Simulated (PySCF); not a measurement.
**C₃H₂F₃NO₂: a tour of settings**

Aim: see how C₃H₂F₃NO₂ (`NC(=O)C(=O)C(F)(F)F`) answers to the choice of functional, basis, grid and SCF options, and what happens with inputs that are wrong on purpose.

The runs use PySCF 2.14.0, with density-fitted response routines of our own; the level of theory stands in each step. All values are computed, except where a source is named. Atoms count from 0, in the outputs and in this text.

## (1) Starting geometry

11 atoms, charge 0, multiplicity 1; geometry from: GFN2-xTB.

Bonds of the start (Å): N0–C1 1.34, C1–O2 1.20, C1–C3 1.54, C3–O4 1.20, C3–C5 1.55, C5–F6 1.33, C5–F7 1.33, C5–F8 1.33, N0–H9 1.01, N0–H10 1.01.

## (2) Nuclear shieldings: PBE0/pcSseg-1

The job: settings as JSON, then the geometry in Å.

```
{"job": {"kind": "nmr", "xc": "PBE0", "basis": "pcSseg-1"}, "charge": 0, "multiplicity": 1}
N     -2.003437     0.445217    -0.103803
C     -0.693024     0.698265     0.028597
O     -0.183321     1.776107     0.199814
C      0.133214    -0.599684    -0.065322
O     -0.338842    -1.686067    -0.233553
C      1.663739    -0.380641     0.080387
F      2.327036    -1.535179    -0.011652
F      2.129304     0.423962    -0.876806
F      1.963886     0.157491     1.263967
H     -2.666265     1.201987    -0.064172
H     -2.326866    -0.498788    -0.243421
```

With the program's defaults for keys left out, this is: GIAO PBE0/pcSseg-1 NMR shielding, non-relativistic, gas phase.

Launch:

```bash
> OMP_NUM_THREADS=1 python probes_run.py task.json out
```

The driver reads the jobs from task.json and runs them one after another.

Standard output:

```text
coarse grid: 10992 points
cycle   1  E = -619.1260306856  dE =  1.885e+00  |g| = 1.397e+00  |ddm| = 3.163e+00
cycle   2  E = -617.9191966636  dE =  1.207e+00  |g| = 2.947e+00  |ddm| = 3.451e+00
cycle   3  E = -619.4720736729  dE = -1.553e+00  |g| = 2.823e-01  |ddm| = 2.685e+00
cycle   4  E = -619.4818491503  dE = -9.775e-03  |g| = 1.684e-01  |ddm| = 2.553e-01
cycle   5  E = -619.4865023846  dE = -4.653e-03  |g| = 3.788e-02  |ddm| = 1.238e-01
cycle   6  E = -619.4867408011  dE = -2.384e-04  |g| = 1.791e-02  |ddm| = 3.842e-02
cycle   7  E = -619.4867979444  dE = -5.714e-05  |g| = 4.200e-03  |ddm| = 1.418e-02
cycle   8  E = -619.4868010187  dE = -3.074e-06  |g| = 1.015e-03  |ddm| = 4.003e-03
final grid: 112592 points
cycle   9  E = -619.5776254458  dE = -1.416e-05  |g| = 1.549e-02  |ddm| = 2.491e-02
cycle  10  E = -619.5774744893  dE =  1.510e-04  |g| = 3.262e-02  |ddm| = 3.196e-02
cycle  11  E = -619.5776682700  dE = -1.938e-04  |g| = 1.336e-03  |ddm| = 2.270e-02
cycle  12  E = -619.5776685518  dE = -2.817e-07  |g| = 3.036e-04  |ddm| = 9.771e-04
cycle  13  E = -619.5776685578  dE = -5.987e-09  |g| = 2.264e-04  |ddm| = 3.035e-04
cycle  14  E = -619.5776685669  dE = -9.100e-09  |g| = 4.619e-05  |ddm| = 1.726e-04
cycle  15  E = -619.5776685673  dE = -4.095e-10  |g| = 1.187e-05  |ddm| = 4.656e-05
converged SCF energy = -619.5776685673

GIAO shielding tensors (ppm)
atom      isotropic    diamagn.    paramagn.     s11        s22        s33       span
  0 N      157.187     323.080    -165.893     57.391    186.941    227.230    169.839
  1 C       29.304     247.789    -218.484    -72.436     69.232     91.117    163.553
  2 O      -68.530     400.679    -469.210   -316.275   -243.023    353.707    669.982
  3 C       -1.477     254.131    -255.608    -99.661     16.301     78.929    178.590
  4 O     -312.996     399.123    -712.119   -841.431   -460.707    363.151   1204.583
  5 C       61.380     242.132    -180.753     44.169     57.537     82.433     38.264
  6 F      269.935     468.490    -198.555    191.735    268.898    349.173    157.438
  7 F      252.232     472.423    -220.191    168.886    257.447    330.365    161.479
  8 F      252.150     472.429    -220.279    168.819    257.302    330.331    161.512
  9 H       26.905      29.339      -2.435     23.001     23.183     34.530     11.529
 10 H       25.143      32.023      -6.880     19.266     25.202     30.960     11.694
```

Run time: 23 s. Hardware: 1 thread of Arm Neoverse V1, shared host; peak memory 0.73 GiB.

Shifts follow as δ = σ(reference) − σ, with reference shieldings (ppm) from runs at the same level and on the same kind of geometry: 1H TMS 31.72, 13C TMS 186.9, 19F CFCl3 170.9, 15N NH3 267.7, 17O H2O 336.1. The references are single molecules in the gas phase, so shifts against H2O, NH3, PH3, H3PO4 or CFCl3 are not on the usual liquid scales and can be off by tens of ppm. Atoms listed in one row are averaged.

```csv
atoms,environment,σ (ppm),δ (ppm),δ scaled to CDCl3
C3,ketone carbonyl carbon,-1.5,188.4,182.0
C1,amide carbonyl carbon,29.3,157.6,151.9
C5,CF3 carbon,61.4,125.5,120.6
H10,hydrogen on an amide-type nitrogen,25.14,6.57,–
H9,hydrogen on an amide-type nitrogen,26.90,4.81,–
N0,amide-type nitrogen,157.2,110.5,–
O4,ketone oxygen,-313.0,649.1,–
O2,amide-type carbonyl oxygen,-68.5,404.6,–
"F6, F7, F8",fluorine of a CF3 group,258.1,-87.2,–
```

The scaled column applies a straight-line fit of computed shieldings to shifts measured in CDCl3, and one for carbons that bear F (root-mean-square error 0.16 ppm for H, 1.9 ppm for C).

Charges from the same density, by scheme (e):

```csv
atoms,Mulliken,IAO,Hirshfeld,ESP fit
N0,-0.37,-0.49,-0.16,-0.85
C1,0.41,0.39,0.16,0.60
O2,-0.37,-0.45,-0.27,-0.50
C3,0.10,0.30,0.15,0.31
O4,-0.30,-0.33,-0.17,-0.36
C5,0.86,0.77,0.25,0.56
"F6, F7, F8",-0.25,-0.26,-0.09,-0.19
```

Mayer bond orders: N0–C1 1.26, C1–O2 1.96, C1–C3 0.80, C3–O4 2.05, C3–C5 0.88, C5–F6 1.02, C5–F7 1.01, C5–F8 1.01.

The fields below are evaluated on a grid from the run's orbitals.

Frontier orbitals at PBE0/pcSseg-1, with the share of their density that lies nearest to each atom:

```csv
orbital,energy (eV),lies on
HOMO,-8.13,O2 49 %; O4 21 %; C3 8 %
LUMO,-3.04,C3 38 %; O4 29 %; C1 10 %
```

ELF in a plane through or near 9 of the atoms.

Ten even steps from ' ' (0.00) to '@' (1.00):
```
                                                        
                                                        
                                                        
                          ..::----::..                  
                        ::++######**==                  
                        ==%%%%**%%%%++                  
                        ::%%%%++++**..  ..----          
                  ....    --##%%##==  ::%%@@@@--        
                ::==--..  ..==..::++++##@@@@@@##        
          ..  ..--==::##****%%--..%%++==@@@@@@**        
        ::++****##..==@@**..@@##==**--::##**==..        
        --##%%++##++**%%--##==::  --%%@@**::            
        ::**##--%%==  --++%%##--  ::@@@@@@++            
          ==##%%%%--  ++##==**%%==  ##@@@@**            
          ..--====  ..%%@@==%%@@##  ..**++..            
                    ::**##%%##**++..                    
                      ::--==--::..                      
                                                        
                                                        
                                                        
```
The map spans 11.0 Å across and 8.7 Å up, centred on the molecule. Atoms in the plane (x, y in Å): N0 (2.1, -0.1), C1 (0.8, 0.5), O2 (0.6, 1.7), C3 (-0.3, -0.6), O4 (-0.1, -1.7), C5 (-1.7, 0.0), F6 (-2.6, -0.9), H9 (2.9, 0.5), H10 (2.1, -1.1).

On the surface of density 0.002 e/bohr³ the electrostatic potential runs from -1.53 V near O2 to 2.39 V near H9.

## (3) Ultraviolet spectrum: PBE0/def2-SVPD

Settings changed since step 2:

```diff
@@ -1,2 +1,2 @@
-{"job": {"kind": "nmr", "xc": "PBE0", "basis": "pcSseg-1"}, "charge": 0, "multiplicity": 1}
+{"job": {"kind": "uv", "xc": "PBE0", "basis": "def2-SVPD", "nstates": 6, "ntriplets": 2}, "charge": 0, "multiplicity": 1}
 N     -2.003437     0.445217    -0.103803
```

Level: TDDFT PBE0/def2-SVPD, vertical, gas phase, core orbitals frozen in the response.

Standard output:

```text
coarse grid: 10992 points
cycle   1  E = -618.7679891062  dE =  1.820e+00  |g| = 1.332e+00  |ddm| = 4.535e+00
cycle   2  E = -617.5895003223  dE =  1.178e+00  |g| = 2.855e+00  |ddm| = 4.708e+00
cycle   3  E = -619.0994682694  dE = -1.510e+00  |g| = 2.662e-01  |ddm| = 3.532e+00
cycle   4  E = -619.1085096338  dE = -9.041e-03  |g| = 1.581e-01  |ddm| = 3.922e-01
cycle   5  E = -619.1128223492  dE = -4.313e-03  |g| = 3.829e-02  |ddm| = 1.796e-01
cycle   6  E = -619.1130873193  dE = -2.650e-04  |g| = 1.573e-02  |ddm| = 5.963e-02
cycle   7  E = -619.1131329651  dE = -4.565e-05  |g| = 4.090e-03  |ddm| = 1.815e-02
cycle   8  E = -619.1131361105  dE = -3.145e-06  |g| = 9.919e-04  |ddm| = 5.768e-03
final grid: 112592 points
cycle   9  E = -619.2040662193  dE = -9.460e-06  |g| = 1.465e-02  |ddm| = 1.101e-01
cycle  10  E = -619.2039260726  dE =  1.401e-04  |g| = 3.081e-02  |ddm| = 4.298e-02
cycle  11  E = -619.2041062189  dE = -1.801e-04  |g| = 1.491e-03  |ddm| = 3.027e-02
cycle  12  E = -619.2041065929  dE = -3.740e-07  |g| = 2.359e-04  |ddm| = 1.518e-03
cycle  13  E = -619.2041065950  dE = -2.091e-09  |g| = 2.041e-04  |ddm| = 4.048e-04
cycle  14  E = -619.2041066027  dE = -7.727e-09  |g| = 4.510e-05  |ddm| = 2.351e-04
cycle  15  E = -619.2041066031  dE = -4.061e-10  |g| = 1.116e-05  |ddm| = 6.448e-05
converged SCF energy = -619.2041066031

Static polarisability (au): isotropic 52.440, principal 38.548 57.032 61.740

Singlet excitations
state   eV       nm        f      main configurations
  1   3.1041    399.4   0.00006   H->L 0.97
  2   4.8010    258.2   0.02779   H-1->L 0.98
  3   4.9194    252.0   0.00028   H-2->L 0.94
  4   7.0562    175.7   0.00000   H->L+2 0.93
  5   7.4151    167.2   0.01484   H->L+1 0.96
  6   7.6920    161.2   0.00509   H-4->L 0.82, H-3->L 0.17

Triplet excitations (Tamm-Dancoff, eV): 2.5570 3.7313
```

Wall time 37 s (1 thread of Arm Neoverse V1, shared host); peak memory 0.85 GiB.

Frontier orbitals and where they lie:

```csv
orbital,eV,atoms
HOMO−3,-12.12,"O4 31 %, O2 18 %, C1 14 %"
HOMO−2,-10.19,"O4 37 %, O2 30 %, C3 9 %"
HOMO−1,-8.97,"N0 48 %, O2 33 %, C1 11 %"
HOMO,-8.23,"O2 46 %, O4 21 %, C1 10 %"
LUMO,-3.19,"C3 33 %, O4 31 %, C1 11 %"
LUMO+1,0.34,"H10 17 %, H9 17 %, N0 15 %"
LUMO+2,0.75,"C1 31 %, O2 20 %, N0 12 %"
```

With each of the 6 states as a Gaussian band of 0.4 eV half-width at 1/e, the curve within the window shown has maxima at 258 nm (ε 1,100), 166 nm (ε 740) L/(mol cm). Beyond the last state computed it falls off for lack of states. The curve at chosen wavelengths:

| nm | ε (L/mol/cm) |
| --- | --- |
| 155 | 192 |
| 169 | 666 |
| 182 | 61 |
| 196 | 0 |
| 209 | 0 |
| 223 | 33 |
| 236 | 324 |
| 250 | 978 |
| 263 | 1079 |
| 277 | 580 |
| 291 | 180 |
| 304 | 42 |
| 318 | 7 |
| 331 | 1 |
| 345 | 1 |
| 358 | 1 |
| 372 | 2 |
| 386 | 2 |
| 399 | 2 |
| 413 | 2 |
| 426 | 2 |
| 440 | 1 |
| 453 | 1 |
| 467 | 1 |
| 480 | 0 |
| 494 | 0 |

Leading natural transition orbitals of singlet state 2: the hole lies on N0 49 %; O2 33 %; H9, H10 about 6 % each; the particle on C3 44 %; O4 31 %; O2 6 %.

Leading natural transition orbitals of singlet state 1: the hole lies on O2 40 %; O4 30 %; C1, C3 about 7 % each; the particle on C3 38 %; O4 29 %; C1 11 %.

Further results of this job:

```csv
property,computed
dipole moment (D),3.89
polarisability (Å³),7.77
HOMO–LUMO gap (eV),5.03
−ε(HOMO) (eV),8.23
```

## (4) J couplings: r2SCAN/LANL2DZ

Settings changed since step 3:

```diff
@@ -1,2 +1,2 @@
-{"job": {"kind": "uv", "xc": "PBE0", "basis": "def2-SVPD", "nstates": 6, "ntriplets": 2}, "charge": 0, "multiplicity": 1}
+{"job": {"kind": "j", "xc": "r2SCAN", "basis": "LANL2DZ", "grid": 0, "scf": {"aux": "def2-universal-jfit", "max_cycle": 89}}, "charge": 0, "multiplicity": 1}
 N     -2.003437     0.445217    -0.103803
```

With the program's defaults for keys left out, this is: r2SCAN/LANL2DZ.

Standard output:

```text
NotImplementedError: meta-GGA kernel
```

It took 4.9 s on 1 thread of Arm Neoverse V1, shared host; peak memory 0.32 GiB.

Diagnosis: This response code has no terms for the kinetic-energy density, so it refuses meta-GGA functionals here. Cure: take a GGA or a hybrid, or another code.

[end of part 1 of 2]
